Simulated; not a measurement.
# ZrCu: the cost of one run

Program: an electronic-structure code. Level of theory: DFT PBEsol, scalar-relativistic, plane waves, PAW. These are calculated values, not measurements.

## (1) The structure to begin with

The structure is cubic, space group Pm-3m (No. 221). Conventional cell: a = 3.253 Å, b = 3.253 Å, c = 3.253 Å, α = 90.00°, β = 90.00°, γ = 90.00°. Around Zr (site symmetry m-3m) lie 8 Cu at 2.82 Å. Cu (site symmetry m-3m) has 8 Zr at 2.82 Å as nearest neighbours.

Coordinates:

```xyz
2
Lattice="3.2527 0.0000 0.0000 0.0000 3.2527 0.0000 0.0000 0.0000 3.2527" Properties=species:S:1:pos:R:3 pbc="T T T"
Zr    1.6263    1.6263    1.6263
Cu    0.0000    0.0000    0.0000
```

The structure comes from the Materials Project (structure only).

## (2) A distortion that keeps the symmetry

Against the listed cell: strain xx, yy, zz, yz, xz, xy = +1.0, +1.0, +1.0, +0.0, +0.0, +0.0 %.

Contents of input.yaml:

```yaml
crystal:
  lattice:
    - [3.2854511056, 0.0, 0.0]
    - [0.0, 3.2854511056, 0.0]
    - [0.0, 0.0, 3.2854511056]
  atoms:
    - { symbol: Zr, position: [0.5, 0.5, 0.5] }
    - { symbol: Cu, position: [0.0, 0.0, 0.0] }
basis:
  ecutwfc: 420
kpoints:
  mp_grid: { grid: [14, 14, 14] }
hamiltonian:
  xc: pbesol
scf:
  occupations: { method: gaussian, width: 0.1 }
output:
  forces: true
  stress: true
  eigenvalues: true
```

On the command line:

```
$ dft run input.yaml --threads 1 --pin off --max-ram 1331MiB --backend cpu --events-out ev --progress --plain --runs-dir out
```

Q: Estimate wall time and peak memory on 1 thread of an x86-64 CPU, shared host.

About 3.2 s, with a peak of 0.51 GiB.
